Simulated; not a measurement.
# BaNb: stress in a strained cell

Aim: deform BaNb (xy engineering shear strain of +2 %) and compute stress, forces and field gradients with LAPW, PAW and all-electron datasets made for the crystal.

Program: an electronic-structure code. Level of theory: DFT r²SCAN, scalar-relativistic. These are calculated values, not measurements.

1 further run of the same task is left out (set aside as unsound or not needed).

## 1. Starting point

It takes space group P4/mmm (No. 123, tetragonal). The conventional cell has a = 3.068 Å, b = 3.068 Å, c = 5.798 Å, α = 90.00°, β = 90.00°, γ = 90.00°. Ba (site symmetry 4/mmm) has 4 Ba at 3.07 Å as nearest neighbours. Nb (site symmetry 4/mmm) is surrounded by 4 Nb at 3.07 Å.

Coordinates:

```xyz
2
Lattice="3.0684 0.0000 0.0000 0.0000 3.0684 0.0000 0.0000 0.0000 5.7975" Properties=species:S:1:pos:R:3 pbc="T T T"
Ba    0.0000    0.0000    0.0000
Nb    1.5342    1.5342    2.8988
```

Atoms are numbered in the order of the input: Ba1, Nb2.

## 2. After the deformation

Space group P4/mmm before, Cmmm after.

## 3. LAPW, all electrons

File input.yaml:

```yaml
crystal:
  lattice:
    - [3.0684281362, 0.0306842814, 0.0]
    - [0.0306842814, 3.0684281362, 0.0]
    - [0.0, 0.0, 5.797512062]
  atoms:
    - { symbol: Ba, position: [0.0, 0.0, 0.0] }
    - { symbol: Nb, position: [0.5, 0.5, 0.5] }
kpoints:
  mp_grid: { grid: [9, 9, 7] }
scf:
  occupations: { method: fermi_dirac, width: 0.05 }
hamiltonian:
  xc: r2scan
  pseudopotentials: { kind: all_electron, lapw: { basis_error: 0.0005 } }
output:
  forces: true
  stress: true
  eigenvalues: true
```

Run with:

```bash
> dft run input.yaml --threads 1 --pin off --max-ram 2048MiB --backend cpu --events-out ev --progress --plain --runs-dir out
```

The program printed, cut to the lines that bear on the results:

```text
LAPW: plane waves up to 7.323 Å⁻¹, error target 5.0e-4 eV per atom; small_component_spin mean_spin; Nb in spheres of 1.534 Å, 23 of its electrons in bands, Dirac shells []; Ba in spheres of 1.534 Å, 28 of its electrons in bands, Dirac shells []
[...]
Pseudopotentials: kind: all_electron
Pseudopotential: Ba, LAPW, valence charge 28, Koelling and Harmon's equation, gaussian nucleus
Pseudopotential: Nb, LAPW, valence charge 23, Koelling and Harmon's equation, gaussian nucleus
Functional definition: r2SCAN
[...]
Crystal: 2 atoms, lattice volume = 54.580 Å³
Basis set: ecut = 204.2978405600767 eV, 373 PW (Γ), exchange–correlation at level 3
Bands: 31, of which v1, the nominal top of the filled ones, is band 26 counted from 1 (25 counted from 0)
Symmetry: 8 space group operations
Space group: Cmmm (ITA 65), of the structure as read, at distance tolerance 3.8e-5 Å
k-points: 100 of 567
[...]
SCF iter   1: F=—  HF=-325361.543659 eV  |F-HF|=—  |Δ(HF+E_count)|=         —  Δρ=6.13e-2  dr2=1.08e1  dr2_τ=1.53e0  ethr=2.12e-2  ⟨swp⟩=2.0  Hψ=19034  notcnv=0
[...]
the basis was enlarged: its passes take 6.9 MiB over the memory plan, 1 of 1 planned eigensolver slots
[...]
SCF iter  12: F=-325359.700426 eV  HF=-325359.700426 eV  |F-HF|=2.49e-8  |Δ(HF+E_count)|=   4.49e-8  Δρ=3.01e-6  dr2=1.93e-8  dr2_τ=6.08e-8  ethr=7.89e-11  ⟨swp⟩=3.0  Hψ=10313  notcnv=0
[...]
SCF converged after 12 iterations
Free energy (F): -325359.700426 eV
[...]
E sigma→0 (E₀):  -325359.691842 eV
Entropy (-TS):   -0.017167 eV (-8.584 meV/atom)
Fermi energy:    15.888139 eV
[...]
--- Forces (eV/Å), atoms counted from 1 ---
  atom   1  Ba     0.00000000    -0.00000000     0.00000000
  atom   2  Nb     0.00000000     0.00000000     0.00000000
[...]
--- Stress (GPa, compression-positive) ---
       -0.035650      -0.155934       0.000000
       -0.155934      -0.035650       0.000000
        0.000000       0.000000      -0.008472
  P = ⅓ Tr σ = -0.0266 GPa (-0.266 kbar)
--- Band table (eV; the first three rows and the last of 100) ---
[...]
```

Wall time 86 s (1 thread of Intel Xeon at 2.50GHz (Skylake/Cascade Lake), shared host); peak memory 0.62 GiB.

This run gives: pressure -0.03 GPa; no gap.

## 4. Frozen-core PAW

Edit input.yaml of step 3 so:

```diff
@@ -14,3 +14,3 @@
   xc: r2scan
-  pseudopotentials: { kind: all_electron, lapw: { basis_error: 0.0005 } }
+  pseudopotentials: { kind: paw }
 output:
@@ -19 +19,6 @@
   eigenvalues: true
+  efg: { contact_densities: true }
+  write_density: true
+  write_potential: true
+  elf: true
+  volumetric_format: npy
```

Run with:

```bash
> dft run input.yaml --threads 1 --pin off --max-ram 2048MiB --backend cpu --events-out ev --progress --plain --runs-dir out
```

The program printed, cut to the lines that bear on the results:

```text
Nb, Ba: output.efg is read without spin–orbit coupling, which moves field gradients at and beside such atoms by some per cent and up to a factor of two; PAW files take it under magnetization.noncollinear and magnetization.spin_orbit
[...]
Pseudopotentials: kind: paw
Pseudopotential: Ba, paw, valence charge 10, recommended cutoff 500 eV (meta_gga)
Pseudopotential: Nb, paw, valence charge 13, recommended cutoff 500 eV (meta_gga)
Functional definition: r2SCAN
[...]
Crystal: 2 atoms, lattice volume = 54.580 Å³
Basis set: ecut = 500 eV, 1397 PW (Γ), exchange–correlation on 96×96×180 points (64 copies of the dense FFT grid, shifted against one another)
Bands: 16, of which v1, the nominal top of the filled ones, is band 12 counted from 1 (11 counted from 0)
Symmetry: 8 space group operations
Space group: Cmmm (ITA 65), of the structure as read, at distance tolerance 3.8e-5 Å
[...]
  atom   1  Ba     0.00000000     0.00000000     0.00000000
  atom   2  Nb    -0.00000000     0.00000000     0.00000000
[...]
--- Stress (GPa, compression-positive) ---
       -0.033819      -0.156377       0.000000
       -0.156377      -0.033819       0.000000
        0.000000       0.000000      -0.004412
  P = ⅓ Tr σ = -0.0240 GPa (-0.240 kbar)
--- PAW observables at the nuclei: V_zz in 10²¹ V/m², potentials from the cell's mean, atoms counted from 1 ---
  atom   1  Ba V_zz =   -22.482899   η = 0.0148   by run symmetry: allowed
            electrostatic potential = -9627.490477 V   contact ρ = 2064285.726688 e/Å³
  atom   2  Nb V_zz =    +0.812576   η = 0.0068   by run symmetry: allowed
            electrostatic potential = -6139.302964 V   contact ρ = 540529.225965 e/Å³
--- Band table (eV; the first three rows and the last of 100) ---
  k-point 0: bands = ["-43.5443", "-18.8824", "-18.6049", "-18.5877", "-16.4580", "-1.1227", "1.0470", "1.1019", "8.5652", "11.2698", "11.6690", "13.5706", "14.7842", "15.0766", "15.1543", "16.0164"]
[...]
```

Run time: 35 s. Hardware: 1 thread of Intel Xeon at 2.50GHz (Skylake/Cascade Lake), shared host; peak memory 0.57 GiB.

Result: pressure -0.02 GPa; no gap; Vzz Ba1 -22.48 (η = 0.01), Nb2 0.81 (η = 0.01) (10²¹ V/m²).

The fields are shown in the conventional cell of this run's space group, carried over from its grid by interpolation.

Density in a lattice plane of the grid's cell (edges 4.30 and 5.80 Å, at 0.000 of the third edge), which holds Ba and Nb.

Ten even steps from ' ' (0.08 e/Å³) to '@' (4.92 e/Å³):
```
....::::..                  ..::::..
::::::..                      ..::::
......                          ....
                                    
                                    
                                    
              ..::::::..            
            ..--**##**--..          
          ..--##@@@@@@##--..        
          ..==%%@@%%@@%%==..        
          ..--##@@@@@@##--..        
            ..--**##**--..          
              ..::::::..            
                                    
                                    
                                    
......                          ....
::::::..                      ..::::
....::::..                  ..::::..
    ::::..                  ..::::  
```
Columns run along the first of these edges and rows up along the second, over one cell in 18 and 20 even steps from the bottom left corner. Atoms in the plane (fractional): Ba at (0.00, 0.00), Nb at (0.50, 0.50).

ELF in the same plane.

Ten even steps from '0' (0.03) to '9' (0.84):
```
026996311211369962
789985223332258998
999752235553225799
665322345654322356
111112334443321111
111121122322112111
333211246664211233
554211479997411245
664212687578621246
664213784048731246
664212687578621246
554211479997411245
333211246664211233
111121122322112111
111112334443321111
665322345654322356
999752235553225799
789985223332258998
026996311211369962
004997311111379940
```
Columns run along the first of these edges and rows up along the second, over one cell in 18 and 20 even steps from the bottom left corner. Atoms in the plane (fractional): Ba at (0.00, 0.00), Nb at (0.50, 0.50).

Both are smooth fields of the valence electrons: close to the nuclei they are not physical.

Maxima of ELF outside the ion cores: 0.58 between the atoms, 2.1 Å from Nb.

## 5. Datasets made for this crystal

Edit input.yaml of step 4 so:

```diff
@@ -14,3 +14,3 @@
   xc: r2scan
-  pseudopotentials: { kind: paw }
+  pseudopotentials: { kind: all_electron, datasets: crystal }
 output:
@@ -20,5 +20 @@
   efg: { contact_densities: true }
-  write_density: true
-  write_potential: true
-  elf: true
-  volumetric_format: npy
```

Run with:

```bash
> dft run input.yaml --threads 1 --pin off --max-ram 2048MiB --backend cpu --events-out ev --progress --plain --runs-dir out
```

The program printed, cut to the lines that bear on the results:

```text
[...]
band count auto-derived: 23 (N_el = 23.0; filled up to band 12; 16 by the electrons, moments and atoms)
Nb, Ba: output.efg is read without spin–orbit coupling, which moves field gradients at and beside such atoms by some per cent and up to a factor of two; PAW files take it under magnetization.noncollinear and magnetization.spin_orbit
[...]
Pseudopotentials: kind: all_electron
Pseudopotential: Ba, paw, valence charge 10, recommended cutoff 260 eV (normal), Koelling and Harmon's equation, gaussian nucleus
Pseudopotential: Nb, paw, valence charge 13, recommended cutoff 260 eV (normal), Koelling and Harmon's equation, gaussian nucleus
Functional definition: r2SCAN
[...]
Crystal: 2 atoms, lattice volume = 54.580 Å³
Basis set: ecut = 260 eV, 511 PW (Γ), exchange–correlation on 72×72×135 points (27 copies of the dense FFT grid, shifted against one another)
[...]
  atom   2  Nb     0.00000000     0.00000000     0.00000000
[...]
--- Stress (GPa, compression-positive) ---
       -0.034005      -0.156147       0.000000
       -0.156147      -0.034005       0.000000
        0.000000       0.000000      -0.007540
  P = ⅓ Tr σ = -0.0252 GPa (-0.252 kbar)
--- PAW observables at the nuclei: V_zz in 10²¹ V/m², potentials from the cell's mean, atoms counted from 1 ---
  atom   1  Ba V_zz =   -22.253130   η = 0.0137   by run symmetry: allowed
            electrostatic potential = -9627.915238 V   contact ρ = 2061514.017493 e/Å³
  atom   2  Nb V_zz =    +0.848834   η = 0.0084   by run symmetry: allowed
            electrostatic potential = -6140.256907 V   contact ρ = 540131.885347 e/Å³
--- Band table (eV; the first three rows and the last of 100) ---
  k-point 0: bands = ["-40.7038", "-16.0486", "-15.7690", "-15.7519", "-13.6265", "1.7073", "3.8808", "3.9358", "11.3940", "14.0994", "14.4988", "16.4020", "17.6138", "17.9068", "17.9845", "18.8476", "19.5788", "22.4358", "22.8547", "23.8481"]
[...]
```

It took 80 s on 1 thread of Intel Xeon at 2.50GHz (Skylake/Cascade Lake), shared host; peak memory 0.75 GiB.

Result: pressure -0.03 GPa; no gap; Vzz Ba1 -22.25 (η = 0.01), Nb2 0.85 (η = 0.01) (10²¹ V/m²).

## 6. Stress and forces compared

Stress (GPa, compression positive):

```
          method     xx     yy     zz    yz    xz     xy
            LAPW  -0.04  -0.04  -0.01  0.00  0.00  -0.16
             PAW  -0.03  -0.03   0.00  0.00  0.00  -0.16
crystal datasets  -0.03  -0.03  -0.01  0.00  0.00  -0.16
```

| method | pressure (GPa) | Vzz Ba1 (10²¹ V/m²) | Vzz Nb2 (10²¹ V/m²) | SCF cycles, all passes | time |
| --- | --- | --- | --- | --- | --- |
| LAPW | -0.03 | – | – | 12 | 86 s |
| PAW | -0.02 | -22.48 | 0.81 | 8 | 35 s |
| crystal datasets | -0.03 | -22.25 | 0.85 | 12 | 80 s |

## 7. What came out

| quantity | value |
| --- | --- |
| pressure | LAPW -0.03, PAW -0.02, crystal datasets -0.03 GPa |
| largest shear or deviatoric stress (LAPW) | 0.16 GPa |

The largest part of the stress beyond the pressure is 0.16 GPa in size, in the xy component; the atoms are carried along and not relaxed. No run of the undeformed cell stands beside it, so the pressure holds what the given cell had before the change. PAW: stress within 0.01 GPa of LAPW. Crystal datasets: stress within 0.01 GPa of LAPW. Spin-orbit coupling is left out, though the cell holds Ba; in elements this heavy it can shift bands and gaps by tenths of an eV.
